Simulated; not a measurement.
# MoRu2: a trial structure relaxed, part 2 of 4

Aim: relax MoRu2 from this start, B2Ru type (Pmmn, No. 59), and see where it ends.

DFT PBE, scalar-relativistic, plane waves, PAW.

### Step 3. Rough relaxation on the coarse mesh

Input file input.yaml:

```yaml
crystal:
  lattice:
    - [3.3347258412, 0.0, 0.0]
    - [0.0, 5.4065624896, 0.0]
    - [0.0, 0.0, 4.7081905856]
  atoms:
    - { symbol: Mo, position: [0.0, 0.0, 0.8492] }
    - { symbol: Mo, position: [0.5, 0.5, 0.1508] }
    - { symbol: Ru, position: [0.0, 0.809, 0.361] }
    - { symbol: Ru, position: [0.0, 0.191, 0.361] }
    - { symbol: Ru, position: [0.5, 0.309, 0.639] }
    - { symbol: Ru, position: [0.5, 0.691, 0.639] }
basis:
  ecutwfc: 420
kpoints:
  mp_grid: { grid: [6, 4, 4] }
hamiltonian:
  xc: pbe
scf:
  occupations: { method: gaussian, width: 0.1 }
  lower_state_search: "off"
output:
  forces: true
  stress: true
  eigenvalues: true
relax:
  adjacent_minimum: "off"
  f_tol: 0.04
  max_steps: 70
  cell: { stress_tol: 0.4 }
```

Command:

```bash
$ dft run input.yaml --threads 1 --pin off --max-ram 2560MiB --backend cpu --events-out ev --progress --plain --runs-dir out
```

Standard output:

```text
Warning: RAYON_NUM_THREADS=1 ignored (pool sized by the plan → 1); use --threads N
Engine: dft, x86_64-unknown-linux-gnu
Pseudopotentials: kind: paw
Pseudopotential: Mo, paw, valence charge 14, recommended cutoff 420 eV (normal), Mo.paw
Pseudopotential: Ru, paw, valence charge 16, recommended cutoff 420 eV (normal), Ru.paw
Functional definition: PBE
  parameter kappa = 0.804
  parameter beta = 0.06672455060314922
  exchange = pbe_x(kappa = kappa, mu = beta*pi^2/3)
  correlation = pbe_c(beta = beta)
Crystal: 6 atoms, lattice volume = 84.886 Å³
Basis set: ecut = 420 eV, 1667 PW (Γ), exchange–correlation on 48×80×64 points (8 copies of the dense FFT grid, shifted against one another)
Bands: 56, of which v1, the nominal top of the filled ones, is band 46 counted from 1 (45 counted from 0)
Symmetry: 8 space group operations
Space group: Pmmn (ITA 59), of the structure as read, at distance tolerance 4.4e-5 Å
k-points: 36 of 96
Non-local potential: Mo, projectors of the file, l = 0: 3, l = 1: 2, l = 2: 2, l = 3: 1
Non-local potential: Ru, projectors of the file, l = 0: 3, l = 1: 2, l = 2: 2, l = 3: 1
PAW form: soft (Blöchl's): semilocal exchange-correlation on the pseudo side does not see the compensation charge
PAW one-centre angular grid: Mo, 590 points (default); XC on 64 Gauss nodes
PAW one-centre angular grid: Ru, 590 points (default); XC on 64 Gauss nodes
Initial density: superposition of atomic densities (neutral atoms: chi_scale 0, normalization atom), corrected by the library's trained network
Initial wavefunctions: pseudopotential atomic-orbital guess
Functional: x = pbe(κ = 0.804, μ = 0.2195149727645171), c = pbe(β = 0.06672455060314922)
SCF iter   1: F=—  HF=-33416.984439 eV  |F-HF|=—  |Δ(HF+E_count)|=         —  Δρ=1.30e-2  dr2=6.70e-2  ethr=1.77e-3  ⟨swp⟩=5.5  Hψ=6936  notcnv=0
preconditioner: auto → Kerker (q_TF=auto, 2.765 Å⁻¹)  [metal: Δε(μ)=0.003 eV  Ē_g=5.656 eV  σ=0.100 eV  W_gap=0.02  n_scr=34 (ndim 8)  ℏωp=26.7 eV  f_vac=0.000  D(μ)=5.81/eV (n_scr^D=64)]
SCF iter   2: F=—  HF=-33416.958211 eV  |F-HF|=—  |Δ(HF+E_count)|=   2.62e-2  Δρ=6.91e-3  dr2=2.21e-2  ethr=7.28e-5  ⟨swp⟩=1.2  Hψ=2348  notcnv=0
SCF iter   3: F=—  HF=-33416.950240 eV  |F-HF|=—  |Δ(HF+E_count)|=   7.97e-3  Δρ=1.05e-3  dr2=8.28e-4  ethr=2.40e-5  ⟨swp⟩=2.0  Hψ=3536  notcnv=0
SCF iter   4: F=—  HF=-33416.950113 eV  |F-HF|=—  |Δ(HF+E_count)|=   1.27e-4  Δρ=2.46e-4  dr2=5.05e-5  ethr=9.00e-7  ⟨swp⟩=2.1  Hψ=2699  notcnv=0
SCF iter   5: F=—  HF=-33416.950111 eV  |F-HF|=—  |Δ(HF+E_count)|=   1.86e-6  Δρ=7.12e-5  dr2=5.48e-6  ethr=5.49e-8  ⟨swp⟩=2.0  Hψ=2654  notcnv=0
SCF iter   6: F=—  HF=-33416.950110 eV  |F-HF|=—  |Δ(HF+E_count)|=   3.40e-7  Δρ=1.77e-5  dr2=2.53e-7  ethr=5.96e-9  ⟨swp⟩=2.1  Hψ=2658  notcnv=0
SCF iter   7: F=-33416.950110 eV  HF=-33416.950110 eV  |F-HF|=1.19e-9  |Δ(HF+E_count)|=   9.38e-9  Δρ=3.69e-6  dr2=1.11e-8  ethr=1.09e-10  ⟨swp⟩=8.0  Hψ=8101  notcnv=0
SCF 1 converged in 7 iterations: F = -33416.950110 eV  dr2 = 1.11e-8
relax step   1: F+E_penalty+E_count = -33416.95011047 eV  Δ(F+E_penalty+E_count) = +0.000e0 eV  max|allowed force component| = 5.262e0 eV/Å  Δτ_max = 0.0000 Å  P = +77.838 GPa  Ω = 84.886 Å³  (7 SCF iters, dr2 threshold 1.00e-7 eV, accepted)
Crystal: 6 atoms, lattice volume = 95.691 Å³
Basis set: ecut = 420 eV, 1873 PW (Γ), exchange–correlation on 48×80×64 points (8 copies of the dense FFT grid, shifted against one another)
Initial density: handed on by an earlier stage of this run
Initial wavefunctions: those handed on with the density
iter 1 solved again at ethr=1.65e-4 eV; its pass at ethr=3.10e-3 eV (dr2=1.52e-1 eV) is discarded
SCF iter   1: F=—  HF=-33421.670225 eV  |F-HF|=—  |Δ(HF+E_count)|=         —  Δρ=1.35e-2  dr2=1.51e-1  ethr=1.65e-4  ⟨swp⟩=1.0  Hψ=9820  notcnv=0
preconditioner: auto → Kerker (q_TF=auto, 2.710 Å⁻¹)  [metal: Δε(μ)=0.026 eV  Ē_g=4.696 eV  σ=0.100 eV  W_gap=0.15  n_scr=34 (ndim 8)  ℏωp=25.2 eV  f_vac=0.000  D(μ)=8.57/eV (n_scr^D=116)]
SCF iter   2: F=—  HF=-33421.671565 eV  |F-HF|=—  |Δ(HF+E_count)|=   1.34e-3  Δρ=7.66e-3  dr2=5.52e-2  ethr=1.64e-4  ⟨swp⟩=1.0  Hψ=2016  notcnv=0
SCF iter   3: F=—  HF=-33421.669206 eV  |F-HF|=—  |Δ(HF+E_count)|=   2.36e-3  Δρ=9.96e-4  dr2=1.57e-3  ethr=6.00e-5  ⟨swp⟩=2.0  Hψ=2725  notcnv=0
SCF iter   4: F=—  HF=-33421.669040 eV  |F-HF|=—  |Δ(HF+E_count)|=   1.66e-4  Δρ=2.45e-4  dr2=5.98e-5  ethr=1.71e-6  ⟨swp⟩=2.0  Hψ=2782  notcnv=0
SCF iter   5: F=—  HF=-33421.669042 eV  |F-HF|=—  |Δ(HF+E_count)|=   2.44e-6  Δρ=7.73e-5  dr2=8.74e-6  ethr=6.50e-8  ⟨swp⟩=2.3  Hψ=2916  notcnv=0
SCF iter   6: F=—  HF=-33421.669042 eV  |F-HF|=—  |Δ(HF+E_count)|=   3.21e-7  Δρ=2.54e-5  dr2=7.08e-7  ethr=9.50e-9  ⟨swp⟩=2.0  Hψ=2740  notcnv=0
SCF iter   7: F=-33421.669042 eV  HF=-33421.669042 eV  |F-HF|=1.03e-8  |Δ(HF+E_count)|=   4.58e-8  Δρ=6.88e-6  dr2=5.65e-8  ethr=6.52e-10  ⟨swp⟩=4.7  Hψ=6517  notcnv=0
the search or the solves at the SCF's close seem to have found levels that the self-consistency loop had missed (the run counts 1). By its estimate they hold under 1e-12 electrons; where the run keeps them, the occupations were computed again with them
SCF 2 converged in 7 iterations: F = -33421.669042 eV  dr2 = 5.65e-8
relax step   2: F+E_penalty+E_count = -33421.66904210 eV  Δ(F+E_penalty+E_count) = -4.719e0 eV  max|allowed force component| = 2.012e0 eV/Å  Δτ_max = 0.0850 Å  P = +18.148 GPa  Ω = 95.691 Å³  energy of the carried Pulay correction = -5.618e-3 eV  (7 SCF iters, dr2 threshold 6.00e-7 eV, accepted)
Crystal: 6 atoms, lattice volume = 99.692 Å³
Basis set: ecut = 420 eV, 1951 PW (Γ), exchange–correlation on 48×80×64 points (8 copies of the dense FFT grid, shifted against one another)
iter 1 solved again at ethr=7.61e-5 eV; its pass at ethr=3.10e-3 eV (dr2=7.00e-2 eV) is discarded
SCF iter   1: F=—  HF=-33422.357482 eV  |F-HF|=—  |Δ(HF+E_count)|=         —  Δρ=9.22e-3  dr2=6.96e-2  ethr=7.61e-5  ⟨swp⟩=2.0  Hψ=8839  notcnv=0
preconditioner: auto → Kerker (q_TF=auto, 2.692 Å⁻¹)  [metal: Δε(μ)=0.029 eV  Ē_g=4.399 eV  σ=0.100 eV  W_gap=0.16  n_scr=34 (ndim 8)  ℏωp=24.7 eV  f_vac=0.000  D(μ)=8.06/eV (n_scr^D=94)]
SCF iter   2: F=—  HF=-33422.352267 eV  |F-HF|=—  |Δ(HF+E_count)|=   5.22e-3  Δρ=5.20e-3  dr2=2.59e-2  ethr=7.56e-5  ⟨swp⟩=1.0  Hψ=2016  notcnv=0
SCF iter   3: F=—  HF=-33422.349606 eV  |F-HF|=—  |Δ(HF+E_count)|=   2.66e-3  Δρ=6.22e-4  dr2=4.34e-4  ethr=2.82e-5  ⟨swp⟩=2.0  Hψ=2667  notcnv=0
SCF iter   4: F=—  HF=-33422.349360 eV  |F-HF|=—  |Δ(HF+E_count)|=   2.45e-4  Δρ=1.34e-4  dr2=2.09e-5  ethr=4.71e-7  ⟨swp⟩=2.0  Hψ=2794  notcnv=0
SCF iter   5: F=—  HF=-33422.349360 eV  |F-HF|=—  |Δ(HF+E_count)|=   3.63e-7  Δρ=4.31e-5  dr2=3.02e-6  ethr=2.27e-8  ⟨swp⟩=2.3  Hψ=2933  notcnv=0
SCF iter   6: F=-33422.349360 eV  HF=-33422.349360 eV  |F-HF|=2.40e-8  |Δ(HF+E_count)|=   2.59e-7  Δρ=1.45e-5  dr2=2.42e-7  ethr=6.52e-10  ⟨swp⟩=5.1  Hψ=8148  notcnv=0
SCF 3 converged in 6 iterations: F = -33422.349360 eV  dr2 = 2.42e-7
relax step   3: F+E_penalty+E_count = -33422.34935984 eV  Δ(F+E_penalty+E_count) = -6.803e-1 eV  max|allowed force component| = 1.182e0 eV/Å  Δτ_max = 0.0519 Å  P = +4.750 GPa  Ω = 99.692 Å³  energy of the carried Pulay correction = -7.533e-3 eV  (6 SCF iters, dr2 threshold 6.00e-7 eV, accepted)
[... from here on, the SCF cycles and remarks between the steps are left out ...]
relax step   4: F+E_penalty+E_count = -33422.79071298 eV  Δ(F+E_penalty+E_count) = -4.414e-1 eV  max|allowed force component| = 5.647e-1 eV/Å  Δτ_max = 0.0759 Å  P = -2.677 GPa  Ω = 101.864 Å³  energy of the carried Pulay correction = -8.538e-3 eV  (7 SCF iters, dr2 threshold 6.00e-7 eV, accepted)
relax step   5: F+E_penalty+E_count = -33422.99433463 eV  Δ(F+E_penalty+E_count) = -2.036e-1 eV  max|allowed force component| = 4.144e-1 eV/Å  Δτ_max = 0.0931 Å  P = -4.389 GPa  Ω = 101.632 Å³  energy of the carried Pulay correction = -8.432e-3 eV  (6 SCF iters, dr2 threshold 6.00e-7 eV, accepted)
relax step   6: F+E_penalty+E_count = -33423.03776148 eV  Δ(F+E_penalty+E_count) = -4.343e-2 eV  max|allowed force component| = 3.116e-1 eV/Å  Δτ_max = 0.0302 Å  P = -2.052 GPa  Ω = 100.572 Å³  energy of the carried Pulay correction = -7.943e-3 eV  (6 SCF iters, dr2 threshold 6.00e-7 eV, accepted)
relax step   7: F+E_penalty+E_count = -33423.07222395 eV  Δ(F+E_penalty+E_count) = -3.446e-2 eV  max|allowed force component| = 1.956e-1 eV/Å  Δτ_max = 0.0248 Å  P = +0.070 GPa  Ω = 99.674 Å³  energy of the carried Pulay correction = -7.524e-3 eV  (6 SCF iters, dr2 threshold 6.00e-7 eV, accepted)
relax step   8: F+E_penalty+E_count = -33423.07716232 eV  Δ(F+E_penalty+E_count) = -4.938e-3 eV  max|allowed force component| = 4.508e-1 eV/Å  Δτ_max = 0.0738 Å  P = +2.313 GPa  Ω = 98.843 Å³  energy of the carried Pulay correction = -7.133e-3 eV  (6 SCF iters, dr2 threshold 6.00e-7 eV, accepted)
relax step   9: F+E_penalty+E_count = -33423.09634767 eV  Δ(F+E_penalty+E_count) = -1.919e-2 eV  max|allowed force component| = 1.825e-1 eV/Å  Δτ_max = 0.0421 Å  P = -0.505 GPa  Ω = 99.843 Å³  energy of the carried Pulay correction = -7.603e-3 eV  (6 SCF iters, dr2 threshold 6.00e-7 eV, accepted)
relax step  10: F+E_penalty+E_count = -33423.10257105 eV  Δ(F+E_penalty+E_count) = -6.223e-3 eV  max|allowed force component| = 6.765e-2 eV/Å  Δτ_max = 0.0084 Å  P = +0.036 GPa  Ω = 99.555 Å³  energy of the carried Pulay correction = -7.468e-3 eV  (6 SCF iters, dr2 threshold 6.00e-7 eV, accepted)
relax step  11: F+E_penalty+E_count = -33423.10372803 eV  Δ(F+E_penalty+E_count) = -1.157e-3 eV  max|allowed force component| = 1.919e-2 eV/Å  Δτ_max = 0.0036 Å  P = +0.055 GPa  Ω = 99.568 Å³  energy of the carried Pulay correction = -7.475e-3 eV  (6 SCF iters, dr2 threshold 2.86e-7 eV, accepted)
relax step  12: F+E_penalty+E_count = -33423.19771848 eV  Δ(F+E_penalty+E_count) = -9.399e-2 eV  max|allowed force component| = 1.744e-2 eV/Å  Δτ_max = 0.0000 Å  P = +1.644 GPa  Ω = 99.568 Å³  stress off target by 4.13e0 GPa  SCF on the basis re-selected at this cell (its energy is not comparable with the rows above)  (6 SCF iters)
relax step  13: F+E_penalty+E_count = -33423.24324887 eV  Δ(F+E_penalty+E_count) = -4.553e-2 eV  max|allowed force component| = 1.970e-1 eV/Å  Δτ_max = 0.0419 Å  P = +3.125 GPa  Ω = 99.206 Å³  energy of the carried Pulay correction = +2.392e-4 eV  (6 SCF iters, dr2 threshold 6.00e-7 eV, accepted)
relax step  14: F+E_penalty+E_count = -33423.23666639 eV  Δ(F+E_penalty+E_count) = +6.582e-3 eV  max|allowed force component| = 1.880e-1 eV/Å  Δτ_max = 0.0617 Å  P = -1.694 GPa  Ω = 101.451 Å³  energy of the carried Pulay correction = -6.091e-4 eV  (7 SCF iters, dr2 threshold 6.00e-7 eV, rejected (line search))
relax step  15: F+E_penalty+E_count = -33423.26663698 eV  Δ(F+E_penalty+E_count) = -2.339e-2 eV  max|allowed force component| = 3.826e-2 eV/Å  Δτ_max = 0.0320 Å  P = -0.367 GPa  Ω = 100.786 Å³  energy of the carried Pulay correction = -3.407e-4 eV  (8 SCF iters, accepted)
relax step  16: F+E_penalty+E_count = -33423.26739619 eV  Δ(F+E_penalty+E_count) = -7.592e-4 eV  max|allowed force component| = 3.839e-2 eV/Å  Δτ_max = 0.0051 Å  P = +0.195 GPa  Ω = 100.561 Å³  energy of the carried Pulay correction = -2.435e-4 eV  (6 SCF iters, dr2 threshold 6.00e-7 eV, accepted)
relax step  17: F+E_penalty+E_count = -33423.26806993 eV  Δ(F+E_penalty+E_count) = -6.737e-4 eV  max|allowed force component| = 1.519e-2 eV/Å  Δτ_max = 0.0033 Å  P = +0.079 GPa  Ω = 100.648 Å³  energy of the carried Pulay correction = -2.719e-4 eV  (6 SCF iters, dr2 threshold 6.00e-7 eV, accepted)
Basis set: ecut = 420 eV, 1969 PW (Γ), exchange–correlation on 60×80×60 points (8 copies of the dense FFT grid, shifted against one another)
iter 1 solved again at ethr=1.33e-7 eV; its pass at ethr=3.10e-3 eV (dr2=1.22e-4 eV) is discarded
SCF iter   1: F=—  HF=-33423.267861 eV  |F-HF|=—  |Δ(HF+E_count)|=         —  Δρ=3.06e-4  dr2=6.05e-6  ethr=1.33e-7  ⟨swp⟩=3.8  Hψ=12271  notcnv=0
preconditioner: auto → Kerker (q_TF=auto, 2.688 Å⁻¹)  [metal: Δε(μ)=0.044 eV  Ē_g=4.347 eV  σ=0.100 eV  W_gap=0.25  n_scr=28 (ndim 8)  ℏωp=24.6 eV  f_vac=0.001  D(μ)=5.06/eV (n_scr^D=40)]
SCF iter   2: F=—  HF=-33423.268118 eV  |F-HF|=—  |Δ(HF+E_count)|=   2.57e-4  Δρ=1.53e-4  dr2=1.30e-6  ethr=6.58e-9  ⟨swp⟩=1.5  Hψ=2121  notcnv=0
SCF iter   3: F=—  HF=-33423.268188 eV  |F-HF|=—  |Δ(HF+E_count)|=   7.02e-5  Δρ=1.30e-5  dr2=2.52e-8  ethr=1.42e-9  ⟨swp⟩=2.6  Hψ=3579  notcnv=0
iter 4 did not close the SCF: its close was put off for the readings that it lacked (scf_convergence_deferred on its scf_iter line)
SCF iter   4: F=-33423.268189 eV  HF=-33423.268189 eV  |F-HF|=4.80e-10  |Δ(HF+E_count)|=   3.67e-7  Δρ=1.07e-6  dr2=2.68e-10  ethr=2.74e-11  ⟨swp⟩=2.2  Hψ=3123  notcnv=0
iter 5 did not close the SCF: its close was put off for the readings that it lacked (scf_convergence_deferred on its scf_iter line)
SCF iter   5: F=-33423.268189 eV  HF=-33423.268189 eV  |F-HF|=1.46e-11  |Δ(HF+E_count)|=  4.87e-10  Δρ=1.69e-7  dr2=2.55e-11  ethr=1.00e-12  ⟨swp⟩=1.4  Hψ=2330  notcnv=0
SCF iter   6: F=-33423.268189 eV  HF=-33423.268189 eV  |F-HF|=7.28e-12  |Δ(HF+E_count)|=  1.46e-11  Δρ=4.86e-8  dr2=4.35e-12  ethr=1.00e-12  ⟨swp⟩=2.1  Hψ=4607  notcnv=0
SCF 18 converged in 6 iterations: F = -33423.268189 eV  dr2 = 4.35e-12
relax step  18: F+E_penalty+E_count = -33423.26818855 eV  Δ(F+E_penalty+E_count) = -1.186e-4 eV  max|allowed force component| = 1.483e-2 eV/Å  Δτ_max = 0.0000 Å  P = +0.078 GPa  Ω = 100.648 Å³  stress off target by 2.53e-1 GPa  SCF on the basis re-selected at this cell (its energy is not comparable with the rows above)  (6 SCF iters)
basis re-selected at this cell: Δ(F+E_penalty+E_count) = -1.186e-4 eV, ΔP = -0.000 GPa vs the last step (what re-selecting the basis moved, of the pressure what is left beyond the Pulay correction that the steps carried, after the strain that the cell walked since its last selection, with what the two solves' SCF thresholds leave and, on support functions, any second-order correction that the steps lacked; it is no measure of the basis error at this ecutwfc). The dense FFT grid was sized anew with the basis: this SCF ran on 30×40×30 points, the steps before it on 27×36×32, so part of this shift can come from that change (see relax.cell in the input reference). This SCF's stress stands 2.53e-1 GPa from its target on what of the cell is left free (relax.cell.stress_tol is 4.00e-1 GPa) and its largest allowed force component is 1.48e-2 eV/Å (relax.f_tol is 4.00e-2 eV/Å): within both
SCF converged after 6 iterations
Free energy (F): -33423.268189 eV
Harris-Foulkes:  -33423.268189 eV  (|F-HF|=7.28e-12)
Internal energy: -33423.242899 eV  (E = F + TS)
E sigma→0 (E₀):  -33423.255544 eV
Entropy (-TS):   -0.025289 eV (-4.215 meV/atom)
Fermi energy:    18.413295 eV
--- Per-component energies (eV) ---
  E_band       = -689.148671
  E_kinetic    = 2941.430222
  E_local      = -8395.434021  (includes V_loc(G=0)·N_el)
  E_nonlocal   = 1664.833608
  E_hartree    = 2845.084794
  E_xc         = -1125.706163
  E_vxc        = -1410.094572  (∫ρ·V_xc dr)
  E_paw        = -20248.694908  (= ΣΔE_a)
  E_vpaw       = -1180.052775  (= ΣTr[D̂ρ^β])
  E_aug_tail   = -0.000617  (compensation charges beyond the density's cutoff)
  E_ewald      = -11104.755814
  E_smearing   = -0.025289  (= −TS)
  E_closure    = -0.000000  (closes the sum)
  Σ components = -33423.268189   (vs F -33423.268189, Δ=0.00e0)
--- Forces (eV/Å), atoms counted from 1 ---
  atom   1  Mo     0.00000000     0.00000000     0.00696338
  atom   2  Mo    -0.00000000    -0.00000000    -0.00696338
  atom   3  Ru    -0.00000000     0.00866672    -0.01482754
  atom   4  Ru    -0.00000000    -0.00866672    -0.01482754
  atom   5  Ru     0.00000000     0.00866672     0.01482754
  atom   6  Ru     0.00000000    -0.00866672     0.01482754
  max |Σ_I F_I| component: 6.94e-18 eV/Å
--- Stress (GPa, compression-positive) ---
        0.252653      -0.000000      -0.000000
       -0.000000      -0.009021      -0.000000
       -0.000000      -0.000000      -0.008166
  P = ⅓ Tr σ = 0.0785 GPa (0.785 kbar)
--- Band table (eV; the first three rows and the last of 36) ---
  k-point 0: bands = ["-54.1648", "-54.1138", "-54.0513", "-54.0034", "-42.5236", "-42.5221", "-24.4605", "-24.4078", "-24.3893", "-24.3478", "-24.2368", "-24.2195", "-24.0407", "-23.9912", "-23.9045", "-23.8633", "-23.8281", "-23.8145", "-16.6813", "-16.6409", "-16.6385", "-16.6272", "-16.5229", "-16.5105", "11.8543", "13.5166", "13.5277", "14.1932", "14.3287", "14.4278", "14.5024", "14.8452", "15.0661", "15.1189", "15.3161", "15.8032", "16.2207", "16.2272", "16.3848", "16.4921", "16.7852", "17.2738", "17.9005", "18.2737", "18.5038", "18.5277", "18.7749", "19.5172", "19.5438", "20.1223", "20.7263", "20.7384", "21.0088", "21.0820", "21.1671", "21.3956"]
  k-point 1: bands = ["-54.1636", "-54.1133", "-54.0522", "-54.0039", "-42.5254", "-42.5221", "-24.4534", "-24.4273", "-24.3859", "-24.3322", "-24.2312", "-24.2125", "-24.0286", "-24.0044", "-23.9064", "-23.8708", "-23.8301", "-23.8181", "-16.6651", "-16.6577", "-16.6424", "-16.6214", "-16.5258", "-16.5079", "12.4380", "13.4870", "13.6948", "14.1231", "14.2770", "14.3197", "14.5623", "14.6340", "14.6467", "14.8574", "14.9446", "16.3717", "16.4316", "16.7371", "16.9269", "16.9548", "17.0841", "17.1395", "17.2104", "18.0413", "18.2763", "18.4350", "18.6834", "18.7526", "19.0856", "19.8564", "20.2760", "20.6117", "20.7797", "21.0444", "21.4688", "21.4859"]
  k-point 2: bands = ["-54.1625", "-54.1127", "-54.0531", "-54.0045", "-42.5268", "-42.5225", "-24.4462", "-24.4409", "-24.3825", "-24.3230", "-24.2250", "-24.2040", "-24.0208", "-24.0167", "-23.9068", "-23.8785", "-23.8323", "-23.8218", "-16.6720", "-16.6489", "-16.6476", "-16.6167", "-16.5279", "-16.5060", "13.4170", "13.4739", "13.5218", "13.9662", "14.1555", "14.2818", "14.4559", "14.5201", "14.8432", "14.8899", "15.3731", "15.7212", "15.9446", "16.9077", "16.9722", "17.1226", "17.4877", "17.5237", "17.5537", "17.5713", "17.8246", "18.1085", "18.3854", "18.4622", "18.7255", "19.8026", "20.2847", "20.4233", "20.7060", "20.7385", "21.1832", "21.9992"]
  k-point 35: bands = ["-54.0834", "-54.0834", "-54.0831", "-54.0831", "-42.5252", "-42.5252", "-24.3839", "-24.3839", "-24.3539", "-24.3539", "-24.1381", "-24.1381", "-24.1256", "-24.1256", "-23.8796", "-23.8796", "-23.8769", "-23.8769", "-16.6541", "-16.6541", "-16.6299", "-16.6299", "-16.5223", "-16.5223", "13.7535", "13.7535", "14.3460", "14.3460", "14.4954", "14.4954", "14.8221", "14.8221", "15.0871", "15.0871", "15.9621", "15.9621", "16.4910", "16.4910", "16.6490", "16.6490", "17.1893", "17.1893", "17.5510", "17.5510", "18.0805", "18.0805", "18.0826", "18.0826", "18.8713", "18.8713", "20.7585", "20.7585", "20.8816", "20.8816", "21.5038", "21.5038"]
--- Relaxed structure (16 steps of the walk, 15 accepted, 2 SCFs on fresh bases) ---
  F+E_penalty+E_count = -33423.26818855 eV   max|allowed force component| = 1.483e-2 eV/Å   (the final SCF, on the basis selected at the relaxed cell)
  cell:  # Å, volume = 100.6478 Å³
    - [4.178081820913917, 2.0823452867395084e-33, 2.142710577581238e-32]
    - [2.902076885474783e-33, 5.457382451299888, 2.8431372572092005e-33]
    - [3.025223136605213e-32, 2.4758859430017088e-33, 4.414106700252252]
  atoms:
    - { symbol: Mo, position: [-6.0748443652118847e-33, -7.486620414355028e-19, 0.8804156905100118] }
    - { symbol: Mo, position: [0.49999999999999994, 0.5, 0.11958430948998808] }
    - { symbol: Ru, position: [4.948614180802699e-33, 0.7494295950918185, 0.3354239015846734] }
    - { symbol: Ru, position: [1.1063767599886566e-33, 0.25057040490818167, 0.3354239015846734] }
    - { symbol: Ru, position: [0.49999999999999994, 0.2494295950918184, 0.6645760984153265] }
    - { symbol: Ru, position: [0.49999999999999994, 0.7505704049081818, 0.6645760984153265] }
```

Run time: 4.6 min. Hardware: 1 thread of an x86-64 CPU, shared host; peak memory 0.59 GiB.

Step by step:

```csv
step,E - E(step 1) (eV/cell),largest force component (eV/Å),pressure (GPa),volume (Å³)
1,0.0000,5.2622,77.84,84.89
2,-4.7189,2.0115,18.15,95.69
3,-5.3993,1.1820,4.75,99.69
4,-5.8406,0.5647,-2.68,101.86
5,-6.0442,0.4144,-4.39,101.63
6,-6.0877,0.3116,-2.05,100.57
7,-6.1221,0.1956,0.07,99.67
8,-6.1271,0.4508,2.31,98.84
9,-6.1462,0.1825,-0.50,99.84
10,-6.1525,0.0677,0.04,99.55
11,-6.1536,0.0192,0.05,99.57
12,-6.2476,0.0174,1.64,99.57
13,-6.2931,0.1970,3.12,99.21
14,-6.2866,0.1880,-1.69,101.45
15,-6.3165,0.0383,-0.37,100.79
16,-6.3173,0.0384,0.19,100.56
17,-6.3180,0.0152,0.08,100.65
18,-6.3181,0.0148,0.08,100.65
```

Step 1 is the start. Steps 12, 18 each repeat the geometry before them on a plane-wave basis chosen anew, so the energy can jump there without any move. Step 14 was tried and not accepted.

|  | before | after | change |
| --- | --- | --- | --- |
| a (Å) | 3.335 | 4.178 | +25.3 % |
| b (Å) | 5.407 | 5.457 | +0.9 % |
| c (Å) | 4.708 | 4.414 | -6.2 % |
| volume (Å³/atom) | 14.15 | 16.77 | +18.6 % |
| shortest distance (Å) | 2.065 | 2.430 | +17.6 % |
| space group (0.01 Å) | Pmmn | Pmmn | same |

Forces and stress were held to the start's 8 operations: a distortion of lower symmetry was not tested.

(Part 2 of 4 ends here.)
